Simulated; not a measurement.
# TeW2S3: one candidate of a structure search, part 2 of 4

The task: take a trial cell of TeW2S3 to zero force and stress.

DFT PBE, scalar-relativistic, plane waves, PAW. The steps go on from the part before.

## Step 4: Relaxation on the finer mesh

The end of the coarse run is made exact in the group found at a tolerance of 0.06 Å and reduced to its primitive cell.

Input file input.yaml:

```yaml
crystal:
  lattice:
    - [5.088226488, 0.0, 0.0]
    - [-2.544113244, 4.4065333988, 0.0]
    - [0.0, 0.0, 4.6779646846]
  atoms:
    - { symbol: Te, position: [0.0, 0.0, 0.5] }
    - { symbol: W, position: [0.3333333333, 0.6666666667, 0.5] }
    - { symbol: W, position: [0.6666666667, 0.3333333333, 0.5] }
    - { symbol: S, position: [0.5, 0.0, 0.0] }
    - { symbol: S, position: [0.0, 0.5, 0.0] }
    - { symbol: S, position: [0.5, 0.5, 0.0] }
basis:
  ecutwfc: 420
kpoints:
  mp_grid: { grid: [12, 12, 8] }
hamiltonian:
  xc: pbe
scf:
  occupations: { method: gaussian, width: 0.1 }
output:
  forces: true
  stress: true
  eigenvalues: true
relax:
  adjacent_minimum: "off"
  f_tol: 0.01
  max_steps: 80
  cell: { stress_tol: 0.05 }
```

Command:

```console
dft run input.yaml --threads 1 --pin off --max-ram 2560MiB --backend cpu --events-out ev --progress --plain --runs-dir out
```

Log:

```text
Warning: RAYON_NUM_THREADS=1 ignored (pool sized by the plan → 1); use --threads N
Engine: dft, x86_64-unknown-linux-gnu
Pseudopotentials: kind: paw
Pseudopotential: Te, paw, valence charge 16, recommended cutoff 420 eV (normal), Te.paw
Pseudopotential: W, paw, valence charge 14, recommended cutoff 420 eV (normal), W.paw
Pseudopotential: S, paw, valence charge 6, recommended cutoff 420 eV (normal), S.paw
Functional definition: PBE
  parameter kappa = 0.804
  parameter beta = 0.06672455060314922
  exchange = pbe_x(kappa = kappa, mu = beta*pi^2/3)
  correlation = pbe_c(beta = beta)
Crystal: 6 atoms, lattice volume = 104.887 Å³
Basis set: ecut = 420 eV, 2085 PW (Γ), exchange–correlation on 72×72×64 points (8 copies of the dense FFT grid, shifted against one another)
Bands: 38, of which v1, the nominal top of the filled ones, is band 31 counted from 1 (30 counted from 0)
Symmetry: 24 space group operations
Space group: P6/mmm (ITA 191), of the structure as read, at distance tolerance 4.7e-5 Å
k-points: 95 of 1152
Non-local potential: Te, projectors of the file, l = 0: 2, l = 1: 2, l = 2: 2, l = 3: 2
Non-local potential: W, projectors of the file, l = 0: 3, l = 1: 2, l = 2: 2, l = 3: 1
Non-local potential: S, projectors of the file, l = 0: 2, l = 1: 2, l = 2: 2
PAW form: soft (Blöchl's): semilocal exchange-correlation on the pseudo side does not see the compensation charge
PAW one-centre angular grid: Te, 590 points (default); XC on 64 Gauss nodes
PAW one-centre angular grid: W, 590 points (default); XC on 64 Gauss nodes
PAW one-centre angular grid: S, 110 points (default); XC on 64 Gauss nodes
Initial density: superposition of atomic densities (neutral atoms: chi_scale 0, normalization atom), corrected by the library's trained network
Initial wavefunctions: pseudopotential atomic-orbital guess
Functional: x = pbe(κ = 0.804, μ = 0.2195149727645171), c = pbe(β = 0.06672455060314922)
SCF iter   1: F=—  HF=-30450.478543 eV  |F-HF|=—  |Δ(HF+E_count)|=         —  Δρ=7.93e-3  dr2=1.05e-1  ethr=1.77e-3  ⟨swp⟩=6.3  Hψ=15679  notcnv=0
preconditioner: auto → Kerker (q_TF=auto, 2.499 Å⁻¹)  [metal: Δε(μ)=0.007 eV  Ē_g=7.351 eV  σ=0.100 eV  W_gap=0.04  n_scr=26 (ndim 8)  ℏωp=21.8 eV  f_vac=0.000  D(μ)=5.09/eV (n_scr^D=46)]
SCF iter   2: F=—  HF=-30450.465157 eV  |F-HF|=—  |Δ(HF+E_count)|=   1.34e-2  Δρ=4.04e-3  dr2=2.55e-2  ethr=1.69e-4  ⟨swp⟩=1.0  Hψ=4370  notcnv=0
SCF iter   3: F=—  HF=-30450.461763 eV  |F-HF|=—  |Δ(HF+E_count)|=   3.39e-3  Δρ=6.42e-4  dr2=4.06e-4  ethr=4.11e-5  ⟨swp⟩=2.2  Hψ=4551  notcnv=0
SCF iter   4: F=—  HF=-30450.461859 eV  |F-HF|=—  |Δ(HF+E_count)|=   9.58e-5  Δρ=1.64e-4  dr2=4.37e-5  ethr=6.54e-7  ⟨swp⟩=2.1  Hψ=5232  notcnv=0
SCF iter   5: F=—  HF=-30450.461866 eV  |F-HF|=—  |Δ(HF+E_count)|=   6.94e-6  Δρ=6.55e-5  dr2=9.83e-6  ethr=7.06e-8  ⟨swp⟩=2.0  Hψ=5541  notcnv=0
SCF iter   6: F=—  HF=-30450.461871 eV  |F-HF|=—  |Δ(HF+E_count)|=   4.83e-6  Δρ=2.59e-5  dr2=1.46e-6  ethr=1.59e-8  ⟨swp⟩=2.0  Hψ=5410  notcnv=0
SCF iter   7: F=-30450.461871 eV  HF=-30450.461871 eV  |F-HF|=7.19e-9  |Δ(HF+E_count)|=   4.51e-7  Δρ=6.87e-6  dr2=6.77e-8  ethr=1.61e-10  ⟨swp⟩=7.1  Hψ=16047  notcnv=0
SCF 1 converged in 7 iterations: F = -30450.461871 eV  dr2 = 6.77e-8
relax step   1: F+E_penalty+E_count = -30450.46187107 eV  Δ(F+E_penalty+E_count) = +0.000e0 eV  max|allowed force component| = 3.547e-17 eV/Å  Δτ_max = 0.0000 Å  P = +0.637 GPa  Ω = 104.887 Å³  (7 SCF iters, dr2 threshold 1.00e-7 eV, accepted)
Crystal: 6 atoms, lattice volume = 105.009 Å³
Basis set: ecut = 420 eV, 2073 PW (Γ), exchange–correlation on 72×72×64 points (8 copies of the dense FFT grid, shifted against one another)
Initial density: handed on by an earlier stage of this run
Initial wavefunctions: those handed on with the density
iter 1 solved again at ethr=5.09e-5 eV; its pass at ethr=3.10e-3 eV (dr2=3.16e-2 eV) is discarded
SCF iter   1: F=—  HF=-30450.549994 eV  |F-HF|=—  |Δ(HF+E_count)|=         —  Δρ=3.72e-3  dr2=3.26e-2  ethr=5.09e-5  ⟨swp⟩=1.7  Hψ=18323  notcnv=0
preconditioner: auto → Kerker (q_TF=auto, 2.499 Å⁻¹)  [metal: Δε(μ)=0.007 eV  Ē_g=7.291 eV  σ=0.100 eV  W_gap=0.04  n_scr=26 (ndim 8)  ℏωp=21.7 eV  f_vac=0.000  D(μ)=6.33/eV (n_scr^D=70)]
SCF iter   2: F=—  HF=-30450.545036 eV  |F-HF|=—  |Δ(HF+E_count)|=   4.96e-3  Δρ=2.27e-3  dr2=1.36e-2  ethr=5.09e-5  ⟨swp⟩=1.0  Hψ=3610  notcnv=0
SCF iter   3: F=—  HF=-30450.541694 eV  |F-HF|=—  |Δ(HF+E_count)|=   3.34e-3  Δρ=3.37e-4  dr2=1.65e-4  ethr=2.19e-5  ⟨swp⟩=2.3  Hψ=4627  notcnv=0
SCF iter   4: F=—  HF=-30450.541736 eV  |F-HF|=—  |Δ(HF+E_count)|=   4.20e-5  Δρ=7.92e-5  dr2=1.02e-5  ethr=2.66e-7  ⟨swp⟩=2.4  Hψ=5729  notcnv=0
SCF iter   5: F=—  HF=-30450.541736 eV  |F-HF|=—  |Δ(HF+E_count)|=   8.98e-7  Δρ=2.85e-5  dr2=2.14e-6  ethr=1.64e-8  ⟨swp⟩=2.0  Hψ=4842  notcnv=0
SCF iter   6: F=-30450.541737 eV  HF=-30450.541737 eV  |F-HF|=2.91e-8  |Δ(HF+E_count)|=   3.62e-7  Δρ=1.27e-5  dr2=2.99e-7  ethr=9.68e-10  ⟨swp⟩=5.7  Hψ=14017  notcnv=0
SCF 2 converged in 6 iterations: F = -30450.541737 eV  dr2 = 2.99e-7
relax step   2: F+E_penalty+E_count = -30450.54173682 eV  Δ(F+E_penalty+E_count) = -7.987e-2 eV  max|allowed force component| = 2.352e-17 eV/Å  Δτ_max = 0.0000 Å  P = -0.109 GPa  Ω = 105.009 Å³  energy of the carried Pulay correction = +1.891e-5 eV  (6 SCF iters, dr2 threshold 6.00e-7 eV, accepted)
Crystal: 6 atoms, lattice volume = 101.736 Å³
Basis set: ecut = 420 eV, 1989 PW (Γ), exchange–correlation on 72×72×64 points (8 copies of the dense FFT grid, shifted against one another)
iter 1 solved again at ethr=1.05e-4 eV; its pass at ethr=3.10e-3 eV (dr2=6.52e-2 eV) is discarded
SCF iter   1: F=—  HF=-30450.642005 eV  |F-HF|=—  |Δ(HF+E_count)|=         —  Δρ=6.15e-3  dr2=6.61e-2  ethr=1.05e-4  ⟨swp⟩=1.3  Hψ=20049  notcnv=0
preconditioner: auto → Kerker (q_TF=auto, 2.512 Å⁻¹)  [metal: Δε(μ)=0.005 eV  Ē_g=7.449 eV  σ=0.100 eV  W_gap=0.03  n_scr=26 (ndim 8)  ℏωp=22.1 eV  f_vac=0.000  D(μ)=5.64/eV (n_scr^D=58)]
SCF iter   2: F=—  HF=-30450.630764 eV  |F-HF|=—  |Δ(HF+E_count)|=   1.12e-2  Δρ=3.71e-3  dr2=2.72e-2  ethr=1.05e-4  ⟨swp⟩=1.0  Hψ=3610  notcnv=0
SCF iter   3: F=—  HF=-30450.623599 eV  |F-HF|=—  |Δ(HF+E_count)|=   7.16e-3  Δρ=5.46e-4  dr2=4.39e-4  ethr=4.39e-5  ⟨swp⟩=2.3  Hψ=4766  notcnv=0
SCF iter   4: F=—  HF=-30450.623588 eV  |F-HF|=—  |Δ(HF+E_count)|=   1.11e-5  Δρ=9.27e-5  dr2=8.48e-6  ethr=7.08e-7  ⟨swp⟩=2.2  Hψ=5323  notcnv=0
SCF iter   5: F=—  HF=-30450.623589 eV  |F-HF|=—  |Δ(HF+E_count)|=   3.03e-7  Δρ=2.53e-5  dr2=1.16e-6  ethr=1.37e-8  ⟨swp⟩=2.3  Hψ=5603  notcnv=0
SCF iter   6: F=-30450.623588 eV  HF=-30450.623588 eV  |F-HF|=4.80e-9  |Δ(HF+E_count)|=   3.50e-8  Δρ=9.33e-6  dr2=1.52e-7  ethr=9.68e-10  ⟨swp⟩=6.0  Hψ=14034  notcnv=0
SCF 3 converged in 6 iterations: F = -30450.623588 eV  dr2 = 1.52e-7
relax step   3: F+E_penalty+E_count = -30450.62358848 eV  Δ(F+E_penalty+E_count) = -8.185e-2 eV  max|allowed force component| = 4.472e-17 eV/Å  Δτ_max = 0.0000 Å  P = +3.652 GPa  Ω = 101.736 Å³  energy of the carried Pulay correction = +7.284e-4 eV  (6 SCF iters, dr2 threshold 6.00e-7 eV, accepted)
[... from here on, the SCF cycles and remarks between the steps are left out ...]
relax step   4: F+E_penalty+E_count = -30451.06653598 eV  Δ(F+E_penalty+E_count) = -4.429e-1 eV  max|allowed force component| = 7.247e-17 eV/Å  Δτ_max = 0.0000 Å  P = +1.650 GPa  Ω = 103.902 Å³  energy of the carried Pulay correction = +3.912e-4 eV  (7 SCF iters, dr2 threshold 6.00e-7 eV, accepted)
relax step   5: F+E_penalty+E_count = -30451.34867667 eV  Δ(F+E_penalty+E_count) = -2.821e-1 eV  max|allowed force component| = 3.454e-16 eV/Å  Δτ_max = 0.0000 Å  P = +7.056 GPa  Ω = 101.108 Å³  energy of the carried Pulay correction = +1.013e-3 eV  (6 SCF iters, dr2 threshold 6.00e-7 eV, accepted)
relax step   6: F+E_penalty+E_count = -30451.70722814 eV  Δ(F+E_penalty+E_count) = -3.586e-1 eV  max|allowed force component| = 3.547e-17 eV/Å  Δτ_max = 0.0000 Å  P = +7.253 GPa  Ω = 103.078 Å³  energy of the carried Pulay correction = +7.142e-4 eV  (7 SCF iters, dr2 threshold 6.00e-7 eV, accepted)
relax step   7: F+E_penalty+E_count = -30452.15476899 eV  Δ(F+E_penalty+E_count) = -4.475e-1 eV  max|allowed force component| = 1.024e-16 eV/Å  Δτ_max = 0.0000 Å  P = +3.215 GPa  Ω = 107.336 Å³  energy of the carried Pulay correction = -2.434e-5 eV  (7 SCF iters, dr2 threshold 6.00e-7 eV, accepted)
relax step   8: F+E_penalty+E_count = -30452.75356088 eV  Δ(F+E_penalty+E_count) = -5.988e-1 eV  max|allowed force component| = 1.008e-16 eV/Å  Δτ_max = 0.0000 Å  P = +2.373 GPa  Ω = 109.285 Å³  energy of the carried Pulay correction = -2.909e-4 eV  (6 SCF iters, dr2 threshold 6.00e-7 eV, accepted)
relax step   9: F+E_penalty+E_count = -30453.41302561 eV  Δ(F+E_penalty+E_count) = -6.595e-1 eV  max|allowed force component| = 3.161e-17 eV/Å  Δτ_max = 0.0000 Å  P = +4.072 GPa  Ω = 108.741 Å³  energy of the carried Pulay correction = -9.624e-5 eV  (7 SCF iters, dr2 threshold 6.00e-7 eV, accepted)
relax step  10: F+E_penalty+E_count = -30453.34602097 eV  Δ(F+E_penalty+E_count) = +6.700e-2 eV  max|allowed force component| = 9.252e-18 eV/Å  Δτ_max = 0.0000 Å  P = -2.121 GPa  Ω = 112.699 Å³  energy of the carried Pulay correction = -7.426e-4 eV  (6 SCF iters, dr2 threshold 6.00e-7 eV, rejected (line search))
relax step  11: F+E_penalty+E_count = -30453.48398505 eV  Δ(F+E_penalty+E_count) = -7.096e-2 eV  max|allowed force component| = 9.252e-17 eV/Å  Δτ_max = 0.0000 Å  P = -1.512 GPa  Ω = 112.237 Å³  energy of the carried Pulay correction = -7.100e-4 eV  (9 SCF iters, accepted)
relax step  12: F+E_penalty+E_count = -30453.49167714 eV  Δ(F+E_penalty+E_count) = -7.692e-3 eV  max|allowed force component| = 1.850e-17 eV/Å  Δτ_max = 0.0000 Å  P = -0.039 GPa  Ω = 111.321 Å³  energy of the carried Pulay correction = -5.391e-4 eV  (6 SCF iters, dr2 threshold 6.00e-7 eV, accepted)
relax step  13: F+E_penalty+E_count = -30453.49168855 eV  Δ(F+E_penalty+E_count) = -1.141e-5 eV  max|allowed force component| = 4.086e-17 eV/Å  Δτ_max = 0.0000 Å  P = -0.001 GPa  Ω = 111.296 Å³  energy of the carried Pulay correction = -5.350e-4 eV  (6 SCF iters, dr2 threshold 9.44e-9 eV, accepted)
relax step  14: F+E_penalty+E_count = -30453.92925181 eV  Δ(F+E_penalty+E_count) = -4.376e-1 eV  max|allowed force component| = 3.624e-17 eV/Å  Δτ_max = 0.0000 Å  P = +4.893 GPa  Ω = 111.296 Å³  stress off target by 7.30e0 GPa  SCF on the basis re-selected at this cell (its energy is not comparable with the rows above)  (8 SCF iters)
relax step  15: F+E_penalty+E_count = -30454.06317422 eV  Δ(F+E_penalty+E_count) = -1.339e-1 eV  max|allowed force component| = 6.303e-17 eV/Å  Δτ_max = 0.0000 Å  P = +1.577 GPa  Ω = 114.744 Å³  energy of the carried Pulay correction = -6.166e-4 eV  (6 SCF iters, dr2 threshold 6.00e-7 eV, accepted)
relax step  16: F+E_penalty+E_count = -30454.08225712 eV  Δ(F+E_penalty+E_count) = -1.908e-2 eV  max|allowed force component| = 1.619e-17 eV/Å  Δτ_max = 0.0000 Å  P = +0.232 GPa  Ω = 116.421 Å³  energy of the carried Pulay correction = -9.087e-4 eV  (6 SCF iters, dr2 threshold 6.00e-7 eV, accepted)
relax step  17: F+E_penalty+E_count = -30454.08380318 eV  Δ(F+E_penalty+E_count) = -1.546e-3 eV  max|allowed force component| = 5.782e-18 eV/Å  Δτ_max = 0.0000 Å  P = -0.004 GPa  Ω = 116.859 Å³  energy of the carried Pulay correction = -9.811e-4 eV  (6 SCF iters, dr2 threshold 5.52e-7 eV, accepted)
relax step  18: F+E_penalty+E_count = -30454.08389259 eV  Δ(F+E_penalty+E_count) = -8.941e-5 eV  max|allowed force component| = 2.313e-17 eV/Å  Δτ_max = 0.0000 Å  P = +0.038 GPa  Ω = 116.898 Å³  energy of the carried Pulay correction = -9.855e-4 eV  (6 SCF iters, dr2 threshold 4.68e-8 eV, accepted)
relax step  19: F+E_penalty+E_count = -30454.08388924 eV  Δ(F+E_penalty+E_count) = +3.350e-6 eV  max|allowed force component| = 2.313e-18 eV/Å  Δτ_max = 0.0000 Å  P = -0.006 GPa  Ω = 116.938 Å³  energy of the carried Pulay correction = -9.928e-4 eV  (6 SCF iters, dr2 threshold 6.49e-9 eV, accepted)
Basis set: ecut = 420 eV, 2277 PW (Γ), exchange–correlation on 96×96×40 points (8 copies of the dense FFT grid, shifted against one another)
iter 1 solved again at ethr=5.46e-7 eV; its pass at ethr=3.10e-3 eV (dr2=3.39e-4 eV) is discarded
SCF iter   1: F=—  HF=-30454.084552 eV  |F-HF|=—  |Δ(HF+E_count)|=         —  Δρ=2.48e-4  dr2=2.51e-6  ethr=5.46e-7  ⟨swp⟩=3.0  Hψ=23985  notcnv=0
SCF iter   2: F=—  HF=-30454.084848 eV  |F-HF|=—  |Δ(HF+E_count)|=   2.95e-4  Δρ=1.26e-4  dr2=6.60e-7  ethr=4.05e-9  ⟨swp⟩=2.1  Hψ=5249  notcnv=0
SCF iter   3: F=—  HF=-30454.084968 eV  |F-HF|=—  |Δ(HF+E_count)|=   1.20e-4  Δρ=5.01e-6  dr2=8.76e-9  ethr=1.06e-9  ⟨swp⟩=3.0  Hψ=7013  notcnv=0
SCF iter   4: F=—  HF=-30454.084968 eV  |F-HF|=—  |Δ(HF+E_count)|=   1.11e-7  Δρ=9.13e-7  dr2=1.19e-9  ethr=1.41e-11  ⟨swp⟩=2.1  Hψ=4471  notcnv=0
SCF iter   5: F=—  HF=-30454.084968 eV  |F-HF|=—  |Δ(HF+E_count)|=  1.09e-10  Δρ=1.67e-7  dr2=7.99e-11  ethr=1.93e-12  ⟨swp⟩=1.0  Hψ=3613  notcnv=0
SCF iter   6: F=-30454.084968 eV  HF=-30454.084968 eV  |F-HF|=1.46e-11  |Δ(HF+E_count)|=    0.00e0  Δρ=3.15e-8  dr2=2.21e-12  ethr=1.00e-12  ⟨swp⟩=4.2  Hψ=11858  notcnv=0
SCF 20 converged in 6 iterations: F = -30454.084968 eV  dr2 = 2.21e-12
relax step  20: F+E_penalty+E_count = -30454.08496809 eV  Δ(F+E_penalty+E_count) = -1.079e-3 eV  max|allowed force component| = 4.048e-18 eV/Å  Δτ_max = 0.0000 Å  P = -0.006 GPa  Ω = 116.938 Å³  stress off target by 1.19e-2 GPa  SCF on the basis re-selected at this cell (its energy is not comparable with the rows above)  (6 SCF iters)
basis re-selected at this cell: Δ(F+E_penalty+E_count) = -1.079e-3 eV, ΔP = -0.000 GPa vs the last step (what re-selecting the basis moved, of the pressure what is left beyond the Pulay correction that the steps carried, after the strain that the cell walked since its last selection, with what the two solves' SCF thresholds leave and, on support functions, any second-order correction that the steps lacked; it is no measure of the basis error at this ecutwfc). The dense FFT grid was sized anew with the basis: this SCF ran on 48×48×20 points, the steps before it on 45×45×24, so part of this shift can come from that change (see relax.cell in the input reference). This SCF's stress stands 1.19e-2 GPa from its target on what of the cell is left free (relax.cell.stress_tol is 5.00e-2 GPa) and its largest allowed force component is 4.05e-18 eV/Å (relax.f_tol is 1.00e-2 eV/Å): within both
SCF converged after 6 iterations
Free energy (F): -30454.084968 eV
Harris-Foulkes:  -30454.084968 eV  (|F-HF|=1.46e-11)
Internal energy: -30454.052909 eV  (E = F + TS)
E sigma→0 (E₀):  -30454.068938 eV
Entropy (-TS):   -0.032059 eV (-5.343 meV/atom)
Fermi energy:    12.238619 eV
--- Per-component energies (eV) ---
  E_band       = -573.247807
  E_kinetic    = 1408.067559
  E_local      = -3493.514098  (includes V_loc(G=0)·N_el)
  E_nonlocal   = -221.924956
  E_hartree    = 1611.988852
  E_xc         = -948.972013
  E_vxc        = -843.769670  (∫ρ·V_xc dr)
  E_paw        = -23589.165894  (= ΣΔE_a)
  E_vpaw       = -646.084064  (= ΣTr[D̂ρ^β])
  E_aug_tail   = -0.000302  (compensation charges beyond the density's cutoff)
  E_ewald      = -5220.532056
  E_smearing   = -0.032059  (= −TS)
  E_closure    = -0.000000  (closes the sum)
  Σ components = -30454.084968   (vs F -30454.084968, Δ=0.00e0)
--- Forces (eV/Å), atoms counted from 1 ---
  atom   1  Te    -0.00000000     0.00000000     0.00000000
  atom   2  W      0.00000000     0.00000000     0.00000000
  atom   3  W     -0.00000000     0.00000000    -0.00000000
  atom   4  S      0.00000000    -0.00000000     0.00000000
  atom   5  S     -0.00000000     0.00000000     0.00000000
  atom   6  S      0.00000000     0.00000000     0.00000000
  max |Σ_I F_I| component: 3.47e-18 eV/Å
--- Stress (GPa, compression-positive) ---
       -0.003652       0.000000      -0.000000
        0.000000      -0.003652      -0.000000
       -0.000000      -0.000000      -0.011901
  P = ⅓ Tr σ = -0.0064 GPa (-0.064 kbar)
--- Band table (eV; the first three rows and the last of 95) ---
  k-point 0: bands = ["-62.2673", "-62.2666", "-26.5496", "-26.5496", "-26.5215", "-26.5215", "-26.4208", "-26.4174", "-24.1461", "-24.0335", "-24.0335", "-23.9912", "-23.9912", "-3.4206", "-1.8407", "-1.8407", "0.9774", "3.1147", "6.2170", "6.2170", "7.9805", "7.9805", "8.1464", "9.1608", "9.1608", "9.8805", "10.9974", "11.2607", "11.2799", "11.2799", "11.8517", "11.8517", "12.1867", "12.1867", "15.6205", "15.6205", "16.1962", "17.0192"]
  k-point 1: bands = ["-62.2641", "-62.2634", "-26.5406", "-26.5406", "-26.5136", "-26.5136", "-26.4904", "-26.4856", "-24.1264", "-24.0391", "-24.0391", "-23.9907", "-23.9907", "-3.1704", "-1.7553", "-1.7553", "1.2206", "3.5328", "6.3230", "6.3230", "7.6667", "7.6667", "8.2294", "8.3446", "8.3446", "10.0218", "10.4706", "11.2521", "11.6654", "11.6654", "11.8247", "11.8247", "13.0489", "13.0489", "15.2758", "15.3070", "15.3070", "15.6826"]
  k-point 2: bands = ["-62.2562", "-62.2555", "-26.6554", "-26.6476", "-26.5188", "-26.5188", "-26.4945", "-26.4945", "-24.0786", "-24.0526", "-24.0526", "-23.9895", "-23.9895", "-2.4868", "-1.5361", "-1.5361", "1.9161", "4.6473", "6.1587", "6.1587", "6.9566", "7.0503", "7.0503", "7.6602", "7.6602", "10.3986", "11.1412", "11.8646", "11.9962", "11.9962", "12.1139", "12.6396", "12.6396", "13.3030", "13.3030", "14.0139", "14.0139", "15.3981"]
  k-point 94: bands = ["-62.2447", "-62.2447", "-26.8759", "-26.8759", "-26.4891", "-26.4775", "-26.4775", "-26.4660", "-24.0717", "-24.0717", "-24.0106", "-23.9878", "-23.9878", "-1.2072", "-1.1511", "-1.1511", "3.5255", "4.9195", "4.9195", "5.7405", "5.7535", "6.0722", "6.0722", "7.3770", "9.5239", "9.9899", "9.9899", "11.0249", "11.0249", "12.0581", "12.4385", "13.2024", "13.2024", "14.0335", "14.6894", "14.6894", "14.7843", "14.7843"]
--- Relaxed structure (18 steps of the walk, 17 accepted, 2 SCFs on fresh bases) ---
  F+E_penalty+E_count = -30454.08496809 eV   max|allowed force component| = 4.048e-18 eV/Å   (the final SCF, on the basis selected at the relaxed cell)
  cell:  # Å, volume = 116.9376 Å³
    - [6.744423090850058, -1.2742689554991254e-32, -6.926473636456186e-35]
    - [-3.372211545425029, 5.840841730546513, -3.2564120718630277e-18]
    - [-1.2735989302611812e-34, -3.4569987997366786e-18, 2.9684793338523936]
  atoms:
    - { symbol: Te, position: [4.81482486096809e-35, -4.81482486096809e-35, 0.49999999999999994] }
    - { symbol: W, position: [0.33333333333333326, 0.6666666666666667, 0.49999999999999994] }
    - { symbol: W, position: [0.6666666666666667, 0.3333333333333333, 0.49999999999999994] }
    - { symbol: S, position: [0.49999999999999994, 3.1815067666201938e-34, 5.1997492543444964e-36] }
    - { symbol: S, position: [-1.6231891288649993e-37, 0.49999999999999994, 9.62964972193618e-35] }
    - { symbol: S, position: [0.49999999999999994, 0.49999999999999994, 9.62964972193618e-35] }
```

It took 14 min on 1 thread of AMD EPYC (Zen 3), shared host; peak memory 0.65 GiB.

The steps of the relaxation:

```
step  E - E(step 1) (eV/cell)  largest force component (eV/Å)  pressure (GPa)  volume (Å³)
   1                   0.0000                          0.0000            0.64       104.89
   2                  -0.0799                          0.0000           -0.11       105.01
   3                  -0.1617                          0.0000            3.65       101.74
   4                  -0.6047                          0.0000            1.65       103.90
   5                  -0.8868                          0.0000            7.06       101.11
   6                  -1.2454                          0.0000            7.25       103.08
   7                  -1.6929                          0.0000            3.21       107.34
   8                  -2.2917                          0.0000            2.37       109.29
   9                  -2.9512                          0.0000            4.07       108.74
  10                  -2.8842                          0.0000           -2.12       112.70
  11                  -3.0221                          0.0000           -1.51       112.24
  12                  -3.0298                          0.0000           -0.04       111.32
  13                  -3.0298                          0.0000            0.00       111.30
  14                  -3.4674                          0.0000            4.89       111.30
  15                  -3.6013                          0.0000            1.58       114.74
  16                  -3.6204                          0.0000            0.23       116.42
  17                  -3.6219                          0.0000            0.00       116.86
  18                  -3.6220                          0.0000            0.04       116.90
  19                  -3.6220                          0.0000           -0.01       116.94
  20                  -3.6231                          0.0000           -0.01       116.94
```

Step 1 is the start. Steps 14, 20 each repeat the geometry before them on a plane-wave basis chosen anew, so the energy can jump there without any move. Step 10 was tried and not accepted.

|  | before | after | change |
| --- | --- | --- | --- |
| a (Å) | 5.088 | 6.744 | +32.5 % |
| b (Å) | 5.088 | 6.744 | +32.5 % |
| c (Å) | 4.678 | 2.968 | -36.5 % |
| volume (Å³/atom) | 17.48 | 19.49 | +11.5 % |
| shortest distance (Å) | 2.544 | 2.448 | -3.8 % |
| space group (0.01 Å) | P6/mmm | P6/mmm | same |

The run keeps the 24 symmetry operations of the start, so it could not have lowered the symmetry.

[end of part 2 of 4]
